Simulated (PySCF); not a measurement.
# C6H6O2: runs on many settings, part 2 of 2

PySCF 2.14.0. Atoms count from 0.

### Step 5. Nuclear shieldings: revPBE/pcSseg-1

Job settings and geometry (Å):

```
{"job": {"kind": "nmr", "xc": "revPBE", "basis": "pcSseg-1", "pop": true, "scf": {"aux": "def2-universal-jkfit"}}, "charge": 0, "multiplicity": 1}
C      2.216364     0.017791    -0.169267
C      0.728297     0.002250    -0.056530
C     -0.024638    -1.112278     0.112116
C     -1.434717    -0.973121     0.203745
C     -1.998307     0.253690     0.122862
C     -1.186542     1.434903    -0.057584
O     -1.578145     2.570931    -0.143407
O      0.178832     1.219375    -0.138337
H      2.618434    -0.987716    -0.098982
H      2.638014     0.635373     0.622049
H      2.508295     0.461875    -1.119517
H      0.438036    -2.081619     0.174976
H     -2.042799    -1.855523     0.338548
H     -3.061801     0.413596     0.187162
```

Method: GIAO revPBE/pcSseg-1 NMR shielding, non-relativistic, gas phase.

The program printed:

```text
final grid: 121896 points
cycle   1  E = -382.3403400294  dE =  1.354e+00  |g| = 1.031e+00  |ddm| = 3.619e+00
cycle   2  E = -379.2940756226  dE =  3.046e+00  |g| = 2.975e+00  |ddm| = 3.558e+00
cycle   3  E = -382.1584268475  dE = -2.864e+00  |g| = 1.209e+00  |ddm| = 3.530e+00
cycle   4  E = -382.5257339967  dE = -3.673e-01  |g| = 3.151e-01  |ddm| = 9.671e-01
cycle   5  E = -382.5266905831  dE = -9.566e-04  |g| = 2.941e-01  |ddm| = 3.704e-01
cycle   6  E = -382.5484656831  dE = -2.178e-02  |g| = 9.793e-02  |ddm| = 3.223e-01
cycle   7  E = -382.5504713889  dE = -2.006e-03  |g| = 4.198e-02  |ddm| = 1.268e-01
cycle   8  E = -382.5508292474  dE = -3.579e-04  |g| = 2.170e-02  |ddm| = 5.240e-02
cycle   9  E = -382.5509468360  dE = -1.176e-04  |g| = 7.040e-03  |ddm| = 2.317e-02
cycle  10  E = -382.5509560212  dE = -9.185e-06  |g| = 2.734e-03  |ddm| = 5.778e-03
cycle  11  E = -382.5509575396  dE = -1.518e-06  |g| = 6.643e-04  |ddm| = 2.573e-03
cycle  12  E = -382.5509576087  dE = -6.910e-08  |g| = 2.792e-04  |ddm| = 6.323e-04
cycle  13  E = -382.5509576232  dE = -1.443e-08  |g| = 1.289e-04  |ddm| = 3.380e-04
cycle  14  E = -382.5509576273  dE = -4.163e-09  |g| = 1.704e-05  |ddm| = 1.247e-04
cycle  15  E = -382.5509576274  dE = -5.696e-11  |g| = 4.607e-06  |ddm| = 1.637e-05
converged SCF energy = -382.5509576274

GIAO shielding tensors (ppm)
atom      isotropic    diamagn.    paramagn.     s11        s22        s33       span
  0 C      158.660     247.061     -88.401    141.813    149.467    184.700     42.887
  1 C       14.615     254.469    -239.854    -76.775     20.197    100.422    177.197
  2 C       76.881     255.281    -178.400    -19.001     89.326    160.318    179.319
  3 C       39.844     251.862    -212.018    -76.136     33.422    162.245    238.381
  4 C       65.613     255.677    -190.064    -24.229     74.255    146.813    171.042
  5 C       24.852     244.332    -219.481    -72.422     65.059     81.917    154.339
  6 O      -83.234     398.364    -481.597   -324.066   -181.102    255.467    579.532
  7 O        8.039     404.228    -396.189   -186.017    -25.072    235.206    421.222
  8 H       29.863      29.433       0.430     25.862     29.209     34.519      8.657
  9 H       29.298      28.252       1.046     25.781     27.563     34.551      8.770
 10 H       29.298      28.247       1.051     25.777     27.567     34.550      8.773
 11 H       25.939      33.493      -7.554     24.151     24.780     28.885      4.734
 12 H       24.635      30.645      -6.010     23.057     23.548     27.300      4.243
 13 H       25.673      30.400      -4.727     23.298     24.916     28.804      5.506
```

It took 30 s on 1 thread of Arm Neoverse V1, shared host; peak memory 0.72 GiB.

Shifts follow as δ = σ(reference) − σ, with reference shieldings (ppm) from runs at the same level and on the same kind of geometry: 1H TMS 31.77, 13C TMS 182.7, 17O H2O 334.0. The references are single molecules in the gas phase, so shifts against H2O, NH3, PH3, H3PO4 or CFCl3 are not on the usual liquid scales and can be off by tens of ppm. Atoms listed in one row are averaged.

| atoms | environment | σ (ppm) | δ (ppm) |
| --- | --- | --- | --- |
| C1 | substituted aromatic carbon next to the ring oxygen | 14.6 | 168.1 |
| C5 | ring carbonyl carbon | 24.9 | 157.9 |
| C3 | aromatic CH | 39.8 | 142.9 |
| C4 | aromatic CH | 65.6 | 117.1 |
| C2 | aromatic CH | 76.9 | 105.8 |
| C0 | methyl carbon on an aromatic ring | 158.7 | 24.0 |
| H12 | hydrogen on an aromatic CH | 24.63 | 7.13 |
| H13 | hydrogen on an aromatic CH | 25.67 | 6.09 |
| H11 | hydrogen on an aromatic CH | 25.94 | 5.83 |
| H8, H9, H10 | hydrogen on a methyl carbon on an aromatic ring | 29.49 | 2.28 |
| O6 | carbonyl oxygen | -83.2 | 417.2 |
| O7 | aromatic ring oxygen | 8.0 | 326.0 |

The run also stored atomic charges by several schemes (e):

| atoms | Mulliken | IAO | Hirshfeld | ESP fit |
| --- | --- | --- | --- | --- |
| C0 | -0.10 | -0.43 | -0.09 | -0.64 |
| C1 | 0.10 | 0.24 | 0.10 | 0.64 |
| C2 | -0.14 | -0.24 | -0.08 | -0.59 |
| C3 | 0.06 | -0.11 | -0.02 | 0.19 |
| C4 | -0.22 | -0.23 | -0.06 | -0.59 |
| C5 | 0.48 | 0.45 | 0.16 | 0.86 |
| O6 | -0.36 | -0.43 | -0.27 | -0.54 |
| O7 | -0.38 | -0.25 | -0.05 | -0.42 |

Mayer bond orders: C0–C1 1.09, C1–C2 1.54, C2–C3 1.21, C3–C4 1.59, C4–C5 1.14, C5–O6 1.98, C5–O7 0.94, O7–C1 1.10.

Ring of atoms C1, C2, C3, C4, C5, O7: NICS(0) -0.9, NICS(1) -3.8, NICS(1)zz -6.5 ppm (means of both faces).

### Step 6. TDDFT and polarisability: wB97X/6-31G-J

Same as in step 5 but for these lines:

```diff
@@ -1,2 +1,2 @@
-{"job": {"kind": "nmr", "xc": "revPBE", "basis": "pcSseg-1", "pop": true, "scf": {"aux": "def2-universal-jkfit"}}, "charge": 0, "multiplicity": 1}
+{"job": {"kind": "uv", "xc": "wB97X", "basis": "6-31G-J", "nstates": 3, "ntriplets": 0, "tda": false, "grid": 4}, "charge": 0, "multiplicity": 1}
 C      2.216364     0.017791    -0.169267
```

With the program's defaults for keys left out, this is: TDDFT wB97X/6-31G-J, vertical, gas phase, core orbitals frozen in the response.

The program printed:

```text
coarse grid: 12408 points
cycle   1  E = -382.3944417542  dE =  2.114e+00  |g| = 9.666e-01  |ddm| = 3.945e+00
cycle   2  E = -382.2362252192  dE =  1.582e-01  |g| = 1.430e+00  |ddm| = 2.856e+00
cycle   3  E = -382.6059030857  dE = -3.697e-01  |g| = 1.487e-01  |ddm| = 1.764e+00
cycle   4  E = -382.6092205689  dE = -3.317e-03  |g| = 8.100e-02  |ddm| = 1.714e-01
cycle   5  E = -382.6104464582  dE = -1.226e-03  |g| = 1.450e-02  |ddm| = 7.732e-02
cycle   6  E = -382.6105256325  dE = -7.917e-05  |g| = 7.366e-03  |ddm| = 3.028e-02
cycle   7  E = -382.6105533527  dE = -2.772e-05  |g| = 2.050e-03  |ddm| = 1.786e-02
cycle   8  E = -382.6105583863  dE = -5.034e-06  |g| = 1.207e-03  |ddm| = 7.950e-03
final grid: 322416 points
cycle   9  E = -382.5361548987  dE = -3.019e-04  |g| = 6.505e-03  |ddm| = 4.272e-02
cycle  10  E = -382.5361587513  dE = -3.853e-06  |g| = 2.713e-03  |ddm| = 7.485e-03
cycle  11  E = -382.5361599946  dE = -1.243e-06  |g| = 1.347e-03  |ddm| = 2.901e-03
cycle  12  E = -382.5361603234  dE = -3.289e-07  |g| = 3.724e-04  |ddm| = 1.689e-03
cycle  13  E = -382.5361603656  dE = -4.212e-08  |g| = 1.326e-04  |ddm| = 4.553e-04
cycle  14  E = -382.5361603758  dE = -1.021e-08  |g| = 7.423e-05  |ddm| = 3.868e-04
cycle  15  E = -382.5361603786  dE = -2.850e-09  |g| = 3.087e-05  |ddm| = 1.541e-04
cycle  16  E = -382.5361603793  dE = -6.398e-10  |g| = 8.878e-06  |ddm| = 1.011e-04
converged SCF energy = -382.5361603793

Static polarisability (au): isotropic 62.377, principal 29.457 71.486 86.187

Singlet excitations
state   eV       nm        f      main configurations
  1   4.7742    259.7   0.19677   H->L 0.97
  2   5.1568    240.4   0.00020   H-1->L 0.77, H-1->L+1 0.19
  3   6.7957    182.4   0.00190   H-1->L+1 0.53, H-3->L 0.27, H-1->L 0.14
```

It took 22 s on 1 thread of Arm Neoverse V1, shared host; peak memory 0.68 GiB.

In short: HOMO -8.81 eV, LUMO 0.62 eV; lowest singlet 4.77 eV.

### Step 7. Side by side: spin-spin couplings

Couplings (Hz), each a mean over the pairs like the one named, with basis size and wall time:

| run | C4–H13 | C2–H11 | C3–H12 | C0–H8 | C4–C5 | C1–C2 | C3–C4 | functions | time |
| --- | --- | --- | --- | --- | --- | --- | --- | --- | --- |
| wB97X/6-31G | 162.7 | 157.7 | 150.6 | 136.7 | 85.0 | 82.5 | 77.2 | 84 | 14 s |
| wB97X-D/3-21G | 118.5 | 115.5 | 109.2 | 96.9 | 59.0 | 57.4 | 52.1 | 84 | 11 s |

### Step 8. Comparing the runs: electronic excitations

Excitations and ground-state properties, with basis size and wall time:

| run | lowest singlet (eV) | brightest (eV) | f | gap (eV) | α (Å³) | μ (D) | functions | time |
| --- | --- | --- | --- | --- | --- | --- | --- | --- |
| PBE0/pcseg-1 | 4.51 | 4.51 | 0.178 | 5.16 | 10.05 | 4.98 | 142 | 17 s |
| wB97X/6-31G-J | 4.77 | 4.77 | 0.197 | 9.44 | 9.24 | 5.25 | 120 | 22 s |

### Step 9. What came out

The summary covers parts 1 to 2.

| quantity | value |
| --- | --- |
| largest coupling of the table (wB97X/6-31G) | 1J(C,H) C4–H13, 162.7 Hz |
| lowest singlet (PBE0/pcseg-1) | 4.51 eV (275 nm), f = 0.178 |
| lowest triplet | 2.88 eV |
| 13C shifts against TMS (revPBE/pcSseg-1) | 168.1, 157.9, 142.9, 117.1, 105.8, 24.0 ppm |
| 1H shifts against TMS (revPBE/pcSseg-1, means over atoms taken as alike) | 7.13, 6.09, 5.83, 2.28 ppm |
| 17O shifts against H2O (revPBE/pcSseg-1) | 417.2, 326.0 ppm |
| range of J(C4,H13), mean over like pairs | 118.5 to 162.7 Hz |
| range of the lowest singlet | 4.51 to 4.77 eV |

Single values in the summary come from the first run of each kind that ended normally (wB97X/6-31G; PBE0/pcseg-1; revPBE/pcSseg-1), which need not be the best level. In the run at wB97X/6-31G, the largest coupling of the table is C4–H13, 162.7 Hz, of which the Fermi-contact term gives 161.5 Hz. The lowest singlet, at 4.51 eV, is HOMO→LUMO 0.97 and is bright. The lowest triplet lies 1.64 eV below the lowest singlet (triplets in Tamm-Dancoff, singlets in full TDDFT). At revPBE/pcSseg-1: The largest span, 580 ppm, is at O6, where the paramagnetic term is -482 ppm. The coupling C4–H13, as a mean over pairs of its kind, runs from 118.5 Hz (wB97X-D/3-21G) to 162.7 Hz (wB97X/6-31G). The lowest singlet runs from 4.51 eV (PBE0/pcseg-1) to 4.77 eV (wB97X/6-31G-J), while the orbital gap spans 5.16 to 9.44 eV. The lowest state need not be the same one in every run. The runs solved for a few states only, so the brightest column depends on that window. Couplings from bases without tight functions are rough.
